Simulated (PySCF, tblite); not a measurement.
# BH4HfNaO3S3Si, a fragment of a glass network (3-ring): infrared bands, NMR shifts, interaction energy and core binding energies, part 3 of 3

tblite 0.8.0 and PySCF 2.14.0. Atoms count from 0, parts from 1. Earlier steps stand in the parts before.

## (7) Interaction energy: B3LYP-D3(BJ)/6-31+G* Hf:def2-SVP

What the job is given:

```
{"job": {"kind": "inter", "xc": "B3LYP", "basis": {"default": "6-31+G*", "Hf": "def2-SVP"}, "disp": "d3bj"}, "charge": 0, "multiplicity": 1, "parts": [{"atoms": "0-12", "charge": -1, "multiplicity": 1}, {"atoms": "13-13", "charge": 1, "multiplicity": 1}]}
O     -0.207671    -1.718091    -2.522761
B     -0.107368    -1.173615    -1.272650
S     -1.194841     0.320231    -0.956379
Si     0.036005     2.015192    -0.693269
S      0.961004     2.136835     1.137433
Hf     0.126862    -0.210418     1.656579
O     -1.618240    -0.582679     2.292160
O      1.246115    -0.283598     3.073525
S      0.910524    -1.837506     0.002719
H      0.313365    -2.516200    -2.643563
H      1.029634     2.092834    -1.760819
H     -0.905965     3.113387    -0.873853
H     -1.970634    -0.899407     3.127256
Na     2.214230     1.439662     3.263442
```

Level: B3LYP-D3(BJ)/6-31+G* Hf:def2-SVP interaction energy, counterpoise and uncorrected, gas phase.

The program printed:

```text
part 1, own basis, geometry of the cluster
coarse grid: 64808 points
cycle   1  E = -1784.6206516560  dE = -1.105e+01  |g| = 1.757e+00  |ddm| = 8.820e+00
cycle   2  E = -1763.4951774818  dE =  2.113e+01  |g| = 5.088e+00  |ddm| = 2.040e+02
cycle   3  E = -1784.6836491330  dE = -2.119e+01  |g| = 1.683e+00  |ddm| = 2.037e+02
cycle   4  E = -1785.2323069058  dE = -5.487e-01  |g| = 8.232e-01  |ddm| = 1.752e+00
cycle   5  E = -1785.4030313489  dE = -1.707e-01  |g| = 5.404e-01  |ddm| = 2.018e+00
cycle   6  E = -1785.4600269442  dE = -5.700e-02  |g| = 2.280e-01  |ddm| = 9.991e-01
cycle   7  E = -1785.4670815385  dE = -7.055e-03  |g| = 1.392e-01  |ddm| = 3.881e-01
cycle   8  E = -1785.4704888945  dE = -3.407e-03  |g| = 5.354e-02  |ddm| = 1.844e-01
cycle   9  E = -1785.4711019957  dE = -6.131e-04  |g| = 1.073e-02  |ddm| = 9.086e-02
cycle  10  E = -1785.4711302766  dE = -2.828e-05  |g| = 1.602e-03  |ddm| = 2.048e-02
cycle  11  E = -1785.4711309090  dE = -6.324e-07  |g| = 5.739e-04  |ddm| = 5.005e-03
final grid: 128864 points
cycle  12  E = -1785.4710735065  dE =  4.559e-08  |g| = 9.433e-04  |ddm| = 5.292e-03
cycle  13  E = -1785.4710725699  dE =  9.366e-07  |g| = 2.246e-03  |ddm| = 4.900e-03
cycle  14  E = -1785.4710736824  dE = -1.113e-06  |g| = 5.315e-04  |ddm| = 2.967e-03
cycle  15  E = -1785.4710737484  dE = -6.593e-08  |g| = 4.629e-05  |ddm| = 7.592e-04
cycle  16  E = -1785.4710737490  dE = -5.998e-10  |g| = 9.854e-06  |ddm| = 1.120e-04
converged SCF energy = -1785.4710737490

part 2, own basis, geometry of the cluster
coarse grid: 1624 points
cycle   1  E = -162.0961791970  dE =  1.805e-01  |g| = 3.521e-02  |ddm| = 6.005e-01
cycle   2  E = -162.0965685904  dE = -3.894e-04  |g| = 3.898e-03  |ddm| = 5.349e-02
cycle   3  E = -162.0965731695  dE = -4.579e-06  |g| = 2.307e-05  |ddm| = 5.670e-03
final grid: 11320 points
cycle   4  E = -162.0812479911  dE = -4.492e-08  |g| = 2.258e-05  |ddm| = 3.809e-04
cycle   5  E = -162.0812479913  dE = -1.662e-10  |g| = 2.483e-06  |ddm| = 3.872e-05
converged SCF energy = -162.0812479913

part 1, own basis, relaxed alone
coarse grid: 64808 points
cycle   1  E = -1784.6880011204  dE = -1.118e+01  |g| = 1.700e+00  |ddm| = 8.526e+00
cycle   2  E = -1763.9424951260  dE =  2.075e+01  |g| = 5.232e+00  |ddm| = 1.716e+02
cycle   3  E = -1784.0820689875  dE = -2.014e+01  |g| = 2.013e+00  |ddm| = 1.706e+02
cycle   4  E = -1785.3579401175  dE = -1.276e+00  |g| = 6.273e-01  |ddm| = 6.597e+00
cycle   5  E = -1785.2584631626  dE =  9.948e-02  |g| = 9.845e-01  |ddm| = 1.534e+00
cycle   6  E = -1785.4669745675  dE = -2.085e-01  |g| = 2.570e-01  |ddm| = 1.227e+00
cycle   7  E = -1785.4795326552  dE = -1.256e-02  |g| = 8.891e-02  |ddm| = 3.430e-01
cycle   8  E = -1785.4812016715  dE = -1.669e-03  |g| = 3.216e-02  |ddm| = 1.430e-01
cycle   9  E = -1785.4814221980  dE = -2.205e-04  |g| = 9.325e-03  |ddm| = 5.221e-02
cycle  10  E = -1785.4814427384  dE = -2.054e-05  |g| = 2.432e-03  |ddm| = 1.396e-02
cycle  11  E = -1785.4814440647  dE = -1.326e-06  |g| = 6.593e-04  |ddm| = 5.566e-03
final grid: 128864 points
cycle  12  E = -1785.4813637332  dE =  1.528e-07  |g| = 1.180e-03  |ddm| = 4.759e-03
cycle  13  E = -1785.4813622591  dE =  1.474e-06  |g| = 2.904e-03  |ddm| = 4.714e-03
cycle  14  E = -1785.4813640086  dE = -1.750e-06  |g| = 5.186e-04  |ddm| = 2.736e-03
cycle  15  E = -1785.4813640764  dE = -6.774e-08  |g| = 4.937e-05  |ddm| = 8.072e-04
cycle  16  E = -1785.4813640769  dE = -4.866e-10  |g| = 1.156e-05  |ddm| = 7.051e-05
converged SCF energy = -1785.4813640769

part 2, own basis, relaxed alone: E = -162.0812479913 (as before)

cluster
final grid: 140176 points
cycle   1  E = -1947.7032103712  dE =  3.988e-03  |g| = 4.067e-01  |ddm| = 2.848e+00
cycle   2  E = -1947.4515793233  dE =  2.516e-01  |g| = 1.163e+00  |ddm| = 2.390e+00
cycle   3  E = -1947.7419412360  dE = -2.904e-01  |g| = 1.729e-01  |ddm| = 1.353e+00
cycle   4  E = -1947.7500368146  dE = -8.096e-03  |g| = 4.241e-02  |ddm| = 4.632e-01
cycle   5  E = -1947.7503499886  dE = -3.132e-04  |g| = 2.128e-02  |ddm| = 6.716e-02
cycle   6  E = -1947.7504384512  dE = -8.846e-05  |g| = 4.323e-03  |ddm| = 2.216e-02
cycle   7  E = -1947.7504429101  dE = -4.459e-06  |g| = 8.994e-04  |ddm| = 8.119e-03
cycle   8  E = -1947.7504431128  dE = -2.027e-07  |g| = 3.577e-04  |ddm| = 2.599e-03
cycle   9  E = -1947.7504431458  dE = -3.295e-08  |g| = 9.663e-05  |ddm| = 7.228e-04
cycle  10  E = -1947.7504431478  dE = -2.017e-09  |g| = 3.190e-05  |ddm| = 2.140e-04
cycle  11  E = -1947.7504431480  dE = -2.174e-10  |g| = 1.114e-05  |ddm| = 6.825e-05
converged SCF energy = -1947.7504431480

part 1 in the basis of the cluster
final grid: 140176 points
cycle   1  E = -1785.4722039399  dE = -1.128e-03  |g| = 3.150e-03  |ddm| = 1.489e+00
cycle   2  E = -1785.4722012679  dE =  2.672e-06  |g| = 5.227e-03  |ddm| = 6.324e-02
cycle   3  E = -1785.4722071584  dE = -5.891e-06  |g| = 2.379e-03  |ddm| = 1.449e-02
cycle   4  E = -1785.4722082212  dE = -1.063e-06  |g| = 6.404e-04  |ddm| = 4.770e-03
cycle   5  E = -1785.4722083221  dE = -1.008e-07  |g| = 1.677e-04  |ddm| = 1.586e-03
cycle   6  E = -1785.4722083286  dE = -6.472e-09  |g| = 5.686e-05  |ddm| = 3.397e-04
cycle   7  E = -1785.4722083292  dE = -6.589e-10  |g| = 1.332e-05  |ddm| = 1.051e-04
converged SCF energy = -1785.4722083292

part 2 in the basis of the cluster
final grid: 140176 points
cycle   1  E = -162.0823625467  dE = -1.115e-03  |g| = 3.586e-03  |ddm| = 3.925e-01
cycle   2  E = -162.0823652362  dE = -2.689e-06  |g| = 7.768e-04  |ddm| = 2.060e-02
cycle   3  E = -162.0823653469  dE = -1.107e-07  |g| = 9.173e-06  |ddm| = 4.209e-03
cycle   4  E = -162.0823653469  dE = -1.259e-11  |g| = 5.013e-08  |ddm| = 6.069e-05
converged SCF energy = -162.0823653469

Interaction energy (kcal/mol)
  counterpoise     -126.447
  uncorrected      -127.859
  dispersion part    -3.537
  deformation         5.810
  binding          -120.638

Decomposition of the uncorrected value (kcal/mol)
  electrostatic    -133.772
  Pauli              36.587
  orbital           -27.137
  dispersion         -3.537

Charge of each part in the cluster: -0.975 0.975
```

Run time: 1.7 min. Hardware: 1 thread of Arm Neoverse V2, shared host; peak memory 0.77 GiB.

Counterpoise interaction energy: -126.4 kcal/mol.

## (8) Comparing the runs

Energies in kcal/mol, with wall time:

```
                             run  counterpoise  BSSE  electrostatic  Pauli  orbital  dispersion     time
            PBE0-D3(BJ)/def2-SVP        -127.0  3.10         -134.5  33.74   -27.64       -1.75     97 s
B3LYP-D3(BJ)/6-31+G* Hf:def2-SVP        -126.4  1.41         -133.8  36.59   -27.14       -3.54  1.7 min
```

## (9) Results

What follows sums up all 3 parts.

| quantity | value |
| --- | --- |
| binding energy (GFN1-xTB) | -129.3 kcal/mol (rough: tight binding is poor for bare ions) |
| strongest single infrared mode (GFN1-xTB) | 1221 cm⁻¹ |
| shieldings of H, O, B (PBE0/def2-SVP+pcSseg-1) | H12 25.7, H9 25.9, H10 26.1, H11 26.1, O7 -297.2, O6 102.4, O0 138.8, B1 56.2 ppm and more |
| largest proton shift on binding | H9, +1.11 ppm |
| interaction energy, counterpoise (PBE0-D3(BJ)/def2-SVP) | -127.0 kcal/mol |
| superposition error | 3.10 kcal/mol |
| binding energy (with deformation) | -123.8 kcal/mol |
| ΔG of binding, 298 K, 1 atm (xTB thermal terms) | -115.4 kcal/mol |
| Si2p binding energies, SCAN/pcX-2 | Si3 107.33 eV |
| S2p binding energies, SCAN/pcX-2 (standing for 1 of 3 atoms) | S4 168.47 eV |
| O1s binding energies, SCAN/pcX-2 (standing for 1 of 3 atoms) | O7 534.90 eV |
| Na1s binding energies, SCAN/pcX-2 | Na13 1079.01 eV |
| range of the interaction energy over the runs of this table | -127.0 to -126.4 kcal/mol |

On relaxing, metal atoms bound new neighbours (S2–Hf5, O7–Na13). At its xTB geometry the search ends with the contact O7···Na13 (bond, 1.99 Å); 4 starts can't prove it the lowest minimum. Further contacts there: S4···Na13 (bond, 2.56 Å). No mode is imaginary at GFN1-xTB; the softest lies at 23 cm⁻¹. At PBE0/def2-SVP+pcSseg-1: The largest span, 996 ppm, is at O7, where the paramagnetic term is -695 ppm. On binding (GIAO PBE0/pcSseg-1 Hf:def2-SVP NMR shielding, core potentials from Rb on, gas phase), H9 moves most among the protons, 1.11 ppm downfield. With harmonic xTB thermal terms the free energy of binding in the gas phase is about -115.4 kcal/mol; soft modes make that rough. The geometry is that of tight binding, not a minimum at this level, so the binding values are rough. The interaction energy runs from -127.0 (PBE0-D3(BJ)/def2-SVP) to -126.4 kcal/mol (B3LYP-D3(BJ)/6-31+G* Hf:def2-SVP). Tight-binding geometries are rough for metal atoms; that holds for every run here that uses one unrelaxed. Outside the core-level steps, atoms from Rb on carry core potentials, lighter ones are non-relativistic, and spin-orbit coupling is left out. Spin-orbit coupling is left out, which matters for shieldings and couplings at and beside the heavy atoms. A capped cluster stands for the solid here, so long-range fields and strain are missing, and bands or shifts of the capping hydrogens have no counterpart in it.
